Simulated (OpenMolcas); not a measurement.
# BGeH3Cl2 (SMILES Cl[B](Cl)[GeH3]): a chain of runs

Wanted: a series of 10 runs (HF/ANO-RCC-MB, CASSCF(4,4)/ANO-RCC-VDZ, CASPT2[IPEA 0.15](4,4)/ANO-RCC-VDZ, RASPT2(4,6)/ANO-RCC-VDZ, SC-NEVPT2(4,4)/ANO-RCC-VDZ, CASPT2[IPEA 0](4,4)/ANO-RCC-VDZ, CASPT2(4,4)/ANO-RCC-VDZ) of BCl2GeH3. 

Program for the calculation: OpenMolcas 26.06.

1 further run of the same task is left out (set aside as unsound or not needed).

### Step 1. The molecule

BGeH3Cl2 has 7 atoms, charge 0, and is taken as a singlet. As SMILES, `Cl[B](Cl)[GeH3]`. The shape is that of a PBE0-D4/def2-TZVP optimisation.

Bond lengths: Cl1–B2 1.741 Å, B2–Cl3 1.743 Å, B2–Ge4 2.068 Å, Ge4–H5 1.538 Å, Ge4–H6 1.538 Å, Ge4–H7 1.535 Å. Angles: Cl1–B2–Cl3 118.5°, Cl1–B2–Ge4 121.7°, Cl3–B2–Ge4 119.8°, B2–Ge4–H5 109.4°, B2–Ge4–H6 109.3°, B2–Ge4–H7 111.8°, H5–Ge4–H6 107.9°, H5–Ge4–H7 109.2°, H6–Ge4–H7 109.2°.

### Step 2. A single-point energy at HF/ANO-RCC-MB (DKH2) (run 1)

Input file step1.inp:

```
&GATEWAY
 Coord
 7
 angstrom
 Cl       1.749500      -1.428200       1.208700
 B        0.206400      -1.021900       0.511500
 Cl      -1.082400      -2.191800       0.604700
 Ge      -0.123100       0.798500      -0.412200
 H       -0.556200       0.560600      -1.868300
 H       -1.266100       1.534300       0.306700
 H        1.133300       1.680500      -0.396700
 Basis=ANO-RCC-MB
 Group=NoSym

&SEWARD

&SCF
 PrOrbitals=0

&LOCALISATION
 Occupied
 Freeze
 Pipek-Mezey

&LOCALISATION
 FileOrb=$Project.LocOrb
 Virtual
 Pipek-Mezey
```

The run is started by

```console
export MOLCAS_MEM=1860
pymolcas step1.inp > step1.log
```

Log:

```text
--- Start Module: gateway ---
[...]
--- Stop Module: gateway /rc=_RC_ALL_IS_WELL_ ---
[...]
      Basis functions           44
[...]
       Convergence after   9 Iterations
[...]
::    Total SCF energy                              -3045.1978083929
[...]
      Total spin, S                                     0.0000000000
[...]
      Total electronic charge=   74.000000
      Total            charge=   -0.000000
[...]
      Dipole Moment (debye):
      Origin of the operator (angstrom)=    0.1001   -0.4751    0.2318
                   X= -1.9069E-01               Y=  1.1816E+00               Z= -5.9250E-01           Total=  1.3355E+00
      Quadrupole Moment (debye*angstrom):
[...]
--- Start Module: localisation ---
[...]
--- Stop Module: localisation /rc=_RC_ALL_IS_WELL_ ---
--- Start Module: localisation ---
[...]
--- Stop Module: localisation /rc=_RC_ALL_IS_WELL_ ---
[...]
```

Wall time 11 s (1 thread of AMD EPYC 7R43 (Zen 3), shared host); peak memory 0.41 GiB.

### Step 3. The vertical excitations at CASSCF(4,4)/ANO-RCC-VDZ (DKH2, 2 states averaged) (run 2)

Input file step2.inp:

```
* BCl2GeH3 CASSCF
>>> EXPORT MOLCAS_PRINT=2

&gateway
  coord
  7
  angstrom
  Cl       1.749500      -1.428200       1.208700
  B        0.206400      -1.021900       0.511500
  Cl      -1.082400      -2.191800       0.604700
  Ge      -0.123100       0.798500      -0.412200
  H       -0.556200       0.560600      -1.868300
  H       -1.266100       1.534300       0.306700
  H        1.133300       1.680500      -0.396700
  basis
  ANO-RCC-MB
  group
  NoSym

&seward

&rasscf
  fileorb
  $CurrDir/step1.LocOrb
  alter
  3
  1 22 36
  1 28 37
  1 39 42
  spin
  1
  nactel
  4 0 0
  inactive
  35
  ras2
  4
  ciroot
  2 2 1
  orblisting
  Nothing
>>> COPY $Project.RunFile RUNFIL1
>>> COPY $Project.RasOrb INPORB

&gateway
  coord
  7
  angstrom
  Cl       1.749500      -1.428200       1.208700
  B        0.206400      -1.021900       0.511500
  Cl      -1.082400      -2.191800       0.604700
  Ge      -0.123100       0.798500      -0.412200
  H       -0.556200       0.560600      -1.868300
  H       -1.266100       1.534300       0.306700
  H        1.133300       1.680500      -0.396700
  basis
  ANO-RCC-VDZ
  group
  NoSym

&seward
>>> COPY $Project.RunFile RUNFIL2

&expbas

&rasscf
  fileorb
  $Project.ExpOrb
  spin
  1
  nactel
  4 0 0
  inactive
  35
  ras2
  4
  ciroot
  2 2 1
  orblisting
  Few
  orbappear
  Compact
```

The run is started by

```console
export MOLCAS_MEM=1860
pymolcas step2.inp > step2.log
```

Log:

```text
--- Start Module: gateway ---
[...]
--- Stop Module: gateway /rc=_RC_ALL_IS_WELL_ ---
[...]
      Basis functions           44
[...]
      Number of active orbitals                  4
[...]
      Spin quantum number                      0.0
[...]
      Active orbitals                            4
[...]
      Number of CSFs                            20
[...]
      Number of root(s) required                 2
[...]
      Convergence after 24 iterations
[...]
      printout of CI-coefficients larger than  0.05 for root  1
      energy=   -3045.209342
      conf/sym  1111     Coeff  Weight
             1  2200  -0.99254 0.98514
             8  2002   0.10618 0.01127
[...]
      Natural orbitals and occupation numbers for root  1
      sym 1:   1.998674   1.971724   0.001188   0.028414
      Natural orbitals and occupation numbers for root  2
      sym 1:   1.000817   1.971890   1.000048   0.027245
      ************************************************************************************************************************
      *                                                    Final results                                                     *
[...]
::    RASSCF root number  1 Total energy:  -3045.20934210
::    RASSCF root number  2 Total energy:  -3045.01369816
[...]
      Basis functions           63
[...]
--- Start Module: expbas ---
[...]
--- Stop Module: expbas /rc=_RC_ALL_IS_WELL_ ---
--- Start Module: rasscf ---
[...]
      Convergence after 14 iterations
[...]
      Natural orbitals and occupation numbers for root  1
      sym 1:   1.998007   1.972406   0.001812   0.027775
      Natural orbitals and occupation numbers for root  2
      sym 1:   1.001603   1.972494   0.999621   0.026281
      ************************************************************************************************************************
      *                                                    Final results                                                     *
[...]
::    RASSCF root number  1 Total energy:  -3045.31189593
::    RASSCF root number  2 Total energy:  -3045.11485652
[...]
      Total electronic charge=   74.000000
      Total            charge=   -0.000000
[...]
      Dipole Moment (debye):
      Origin of the operator (angstrom)=    0.1001   -0.4751    0.2318
                   X= -3.2385E-01               Y=  2.5851E+00               Z= -1.3840E+00           Total=  2.9501E+00
      Quadrupole Moment (debye*angstrom):
[...]
--- Stop Module: rasscf /rc=_RC_ALL_IS_WELL_ ---
[...]
```

It took 32 s on 1 thread of AMD EPYC 7R43 (Zen 3), shared host; peak memory 0.41 GiB.

### Step 4. A structure relaxation at CASSCF(4,4)/ANO-RCC-VDZ (DKH2, root 2, 2 states averaged) (run 3)

Input file step3.input:

```
&gateway
  coord
  7
  angstrom
  Cl       1.749500      -1.428200       1.208700
  B        0.206400      -1.021900       0.511500
  Cl      -1.082400      -2.191800       0.604700
  Ge      -0.123100       0.798500      -0.412200
  H       -0.556200       0.560600      -1.868300
  H       -1.266100       1.534300       0.306700
  H        1.133300       1.680500      -0.396700
  basis
  ANO-RCC-VDZ
  group
  NoSym
>>> COPY $CurrDir/step2.RasOrb $Project.RasOrb
>>> EXPORT MOLCAS_MAXITER=40
>>> Do While

&seward

&rasscf
  fileorb
  $Project.RasOrb
  spin
  1
  nactel
  4 0 0
  inactive
  35
  ras2
  4
  ciroot
  2 2 1
  rlxroot
  2
  orblisting
  Nothing
  orbappear
  Compact

&slapaf
>>> EndDo
```

The run is started by

```console
export MOLCAS_MEM=1860
pymolcas step3.input > step3.log
```

Log:

```text
--- Start Module: gateway ---
[...]
--- Stop Module: gateway /rc=_RC_ALL_IS_WELL_ ---
[...]
      Basis functions           63
[...]
      Number of active orbitals                  4
[...]
      Spin quantum number                      0.0
[...]
      Active orbitals                            4
[...]
      Number of CSFs                            20
[...]
      Number of root(s) required                 2
[...]
      Convergence after  4 iterations
[...]
      printout of CI-coefficients larger than  0.05 for root  1
      energy=   -3045.311896
      conf/sym  1111     Coeff  Weight
             1  2200  -0.99255 0.98515
             8  2002   0.10435 0.01089
[...]
      Natural orbitals and occupation numbers for root  1
      sym 1:   1.998007   1.972406   0.001812   0.027775
      Natural orbitals and occupation numbers for root  2
      sym 1:   1.001601   1.972494   0.999624   0.026281
      ************************************************************************************************************************
      *                                                    Final results                                                     *
[...]
::    RASSCF root number  1 Total energy:  -3045.31189591
::    RASSCF root number  2 Total energy:  -3045.11485654
[...]
 *              Molecular gradients               *
 **************************************************
  Irreducible representation: a
 ------------------------------------------------------------------------------------------
                              X                       Y                       Z
 ------------------------------------------------------------------------------------------
  CL1              -4.67164422191750E-02   -7.66609855700295E-03   -1.22600803256905E-02
  B2               -4.97050700412048E-03    1.38908560911882E-02   -7.35918376624645E-03
  CL3               4.48657348111006E-02    1.58265372120781E-02    7.68838655024906E-03
  GE4               7.27225055867686E-03   -3.90386355546894E-02    1.06997578841543E-02
  H5                1.40997341116078E-03    4.86582649351103E-03    5.46892103744234E-03
  H6               -2.49150385253216E-03    4.52872006554550E-03   -8.02472615816008E-04
  H7                6.30494294821204E-04    7.59279424938342E-03   -3.43532876402464E-03
 ------------------------------------------------------------------------------------------
[...]
--- Start Module: slapaf ---
[...]
--- Stop Module: slapaf /rc=_RC_INVOKED_OTHER_MODULE_ ---
--- Start Module: last_energy ---
[...]
      Convergence after  4 iterations
[...]
      Natural orbitals and occupation numbers for root  1
      sym 1:   1.990357   1.971792   0.010011   0.027840
      Natural orbitals and occupation numbers for root  2
      sym 1:   1.310742   1.972074   0.689744   0.027440
      ************************************************************************************************************************
      *                                                    Final results                                                     *
[...]
::    RASSCF root number  1 Total energy:  -3045.24894151
::    RASSCF root number  2 Total energy:  -3045.15075582
[...]
      Total electronic charge=   74.000000
      Total            charge=   -0.000000
[...]
      Dipole Moment (debye):
      Origin of the operator (angstrom)=    0.0507   -0.3687    0.2222
                   X= -7.7181E-01               Y=  3.7870E+00               Z= -1.7648E+00           Total=  4.2487E+00
      Quadrupole Moment (debye*angstrom):
[...]
--- Stop Module: last_energy /rc=_RC_ALL_IS_WELL_ ---
[...]
```

Run time: 23 min. Hardware: 1 thread of AMD EPYC 7R43 (Zen 3), shared host; peak memory 0.43 GiB.

The path in brief:

```tsv
step	energy from the first frame kept (eV)	largest force (eV/Å)
0	0.0000	2.5147
2	-0.5293	0.7137
4	-0.7301	0.8295
6	-0.9276	0.4398
8	-0.9454	0.2986
10	-0.9574	0.1339
12	-0.9606	0.1323
14	-0.9623	0.0669
16	-0.9643	0.0802
18	-0.9676	0.1233
20	-0.9716	0.1339
22	-0.9748	0.0980
24	-0.9761	0.0570
26	-0.9766	0.0265
28	-0.9768	0.0169
30	-0.9768	0.0119
32	-0.9769	0.0032
34	-0.9769	0.0024
36	-0.9769	0.0015
37	-0.9769	0.0014
```

After the run. Bond lengths: Cl1–B2 1.842 Å, B2–Cl3 1.842 Å, B2–Ge4 2.335 Å, Ge4–H5 1.549 Å, Ge4–H6 1.516 Å, Ge4–H7 1.519 Å. Angles: Cl1–B2–Cl3 131.0°, Cl1–B2–Ge4 100.7°, Cl3–B2–Ge4 100.6°, B2–Ge4–H5 103.9°, B2–Ge4–H6 106.6°, B2–Ge4–H7 104.6°, H5–Ge4–H6 113.7°, H5–Ge4–H7 113.4°, H6–Ge4–H7 113.4°.

Runs 4 to 9 aren't shown in full; the table further down has their settings and results.

### Step 5. Energy and forces at CASPT2[IPEA 0](4,4)/ANO-RCC-VDZ (DKH2, RICD fitting, ipea shift 0 Eh, pt2 variant XMS, 2 states averaged, root 1) (run 10)

Input file step10.input:

```
&GATEWAY
  COORD
  7
  angstrom
  Cl       1.749500      -1.428200       1.208700
  B        0.206400      -1.021900       0.511500
  Cl      -1.082400      -2.191800       0.604700
  Ge      -0.123100       0.798500      -0.412200
  H       -0.556200       0.560600      -1.868300
  H       -1.266100       1.534300       0.306700
  H        1.133300       1.680500      -0.396700
  BASIS = ANO-RCC-VDZ
  GROUP = NoSym
  RICD

&SEWARD

&RASSCF
  FILEORB = $CurrDir/step2.RasOrb
  SPIN = 1
  NACTEL = 4 0 0
  INACTIVE = 35
  RAS2 = 4
  CIROOT = 2 2 1
  RLXROOT = 1
  ORBLISTING = Nothing
  ORBAPPEAR = Compact

&CASPT2
  XMULTISTATE = all
  IPEA = 0
  IMAGINARY = 0.2
  FROZEN = 0
  GRDT
  RLXROOT = 1

&ALASKA
```

The run is started by

```console
export MOLCAS_MEM=1860
pymolcas step10.input > step10.log
```

Log:

```text
--- Start Module: gateway ---
[...]
--- Stop Module: gateway /rc=_RC_ALL_IS_WELL_ ---
[...]
      Basis functions           63
[...]
      Number of active orbitals                  4
[...]
      Spin quantum number                      0.0
[...]
      Active orbitals                            4
[...]
      Number of CSFs                            20
[...]
      Number of root(s) required                 2
[...]
      Convergence after  7 iterations
[...]
      printout of CI-coefficients larger than  0.05 for root  1
      energy=   -3045.310493
      conf/sym  1111     Coeff  Weight
             1  2200  -0.99258 0.98521
             8  2002   0.10442 0.01090
[...]
      Natural orbitals and occupation numbers for root  1
      sym 1:   1.998126   1.972413   0.001706   0.027755
      Natural orbitals and occupation numbers for root  2
      sym 1:   1.001588   1.972494   0.999621   0.026297
      ************************************************************************************************************************
      *                                                    Final results                                                     *
[...]
::    RASSCF root number  1 Total energy:  -3045.31049304
::    RASSCF root number  2 Total energy:  -3045.11304108
[...]
 ###    WARNING: User changed nr of frozen orbitals.                         ###
 ###############################################################################
[...]
      Total energy:           -3045.3456639617
[...]
      Reference weight:           0.88899
[...]
::    XMS-CASPT2 Root  1     Total energy:  -3045.51835756
::    XMS-CASPT2 Root  2     Total energy:  -3045.34566435
[...]
      Total electronic charge=   74.000000
      Total            charge=   -0.000000
[...]
--- Start Module: mclr ---
[...]
      Dipole Moment (debye):
      Origin of the operator (angstrom)=    0.1001   -0.4751    0.2318
                   X= -1.5496E-01               Y=  9.6558E-01               Z= -5.3903E-01           Total=  1.1167E+00
      Quadrupole Moment (debye*angstrom):
[...]
--- Stop Module: mclr /rc=_RC_ALL_IS_WELL_ ---
[...]
--- Start Module: alaska ---
[...]
 *              Molecular gradients               *
 **************************************************
  Irreducible representation: a
 ------------------------------------------------------------------------------------------
                              X                       Y                       Z
 ------------------------------------------------------------------------------------------
  CL1              -3.08399801971078E-02    6.01811781972650E-03   -1.29225371497412E-02
  B2                3.32163445150191E-03   -2.40797588858985E-02    1.16981683672794E-02
  CL3               2.65075537298252E-02    2.16185978004724E-02   -8.09092798904398E-04
  GE4               2.37003144428982E-04   -5.18736132014297E-03   -1.29960361483050E-03
  H5                1.34645567272251E-03    1.50510973261697E-03    5.17835748028794E-03
  H6                8.51317499080295E-04   -1.27403004019921E-04   -1.16496952980905E-03
  H7               -1.42398430049795E-03    2.52697857253459E-04   -6.80322754220197E-04
 ------------------------------------------------------------------------------------------
--- Stop Module: alaska /rc=_RC_ALL_IS_WELL_ ---
[...]
```

Wall time 15 s (1 thread of AMD EPYC 7R43 (Zen 3), shared host); peak memory 0.24 GiB.

### Step 6. Overview of the runs

```tsv
run	level	swaps	task	partner	energy (Eh)	dipole moment (D) of the reference	wall time
1	HF/ANO-RCC-MB (DKH2)	–	energy	base	-3045.197808	1.34	11 s
2	CASSCF(4,4)/ANO-RCC-VDZ (DKH2, 2 states averaged)	3	excited	base	-3045.311896	1.21	32 s
3	CASSCF(4,4)/ANO-RCC-VDZ (DKH2, root 2, 2 states averaged)	0	optimise	base	-3045.150756	–	23 min
4	CASPT2[IPEA 0.15](4,4)/ANO-RCC-VDZ (DKH2, ipea shift 0.15 Eh, pt2 variant SS)	0	scan	base	-3045.495370	–	65 s
5	RASPT2(4,6)/ANO-RCC-VDZ (DKH2, ipea shift 0.25 Eh, pt2 variant SS, 2 states averaged)	0	excited	base	-3045.492707	1.53	12 s
6	CASSCF(4,4)/ANO-RCC-VDZ (DKH2, 2 states averaged)	0	excited	base	-3045.311896	1.21	7.8 s
7	SC-NEVPT2(4,4)/ANO-RCC-VDZ (DKH2, pt2 variant QD-SC-NEVPT2, 2 states averaged)	0	excited	triplet	-3045.328254	3.87	10 s
8	CASPT2[IPEA 0](4,4)/ANO-RCC-VDZ (DKH2, ipea shift 0 Eh, pt2 variant SS, 2 states averaged, second multiplicity 3)	0	spin-orbit	base	-3045.491608	–	15 s
9	CASPT2(4,4)/ANO-RCC-VDZ (DKH2, ipea shift 0.25 Eh, pt2 variant XMS, 2 states averaged, sigma2 shift 0.3)	0	excited	base	-3045.494438	1.21	8.1 s
10	CASPT2[IPEA 0](4,4)/ANO-RCC-VDZ (DKH2, RICD fitting, ipea shift 0 Eh, pt2 variant XMS, 2 states averaged, root 1)	0	gradient	base	-3045.518358	1.23	15 s
```

### Step 7. Summary of results

```
                                                                                  quantity           value
                  run 10, CASPT2[IPEA 0](4,4)/ANO-RCC-VDZ: energy of the lowest of 2 roots  -3045.51836 Eh
                   run 10, CASPT2[IPEA 0](4,4)/ANO-RCC-VDZ: dipole moment (CASSCF density)          1.23 D
                         run 10, CASPT2[IPEA 0](4,4)/ANO-RCC-VDZ: largest force on an atom      1.759 eV/Å
run 10, CASPT2[IPEA 0](4,4)/ANO-RCC-VDZ: lowest excitation energy within this active space         4.70 eV
```

**Reading.** In run 1 the basis is minimal, so the values are rough. All runs together took 26 min, the longest 23 min.
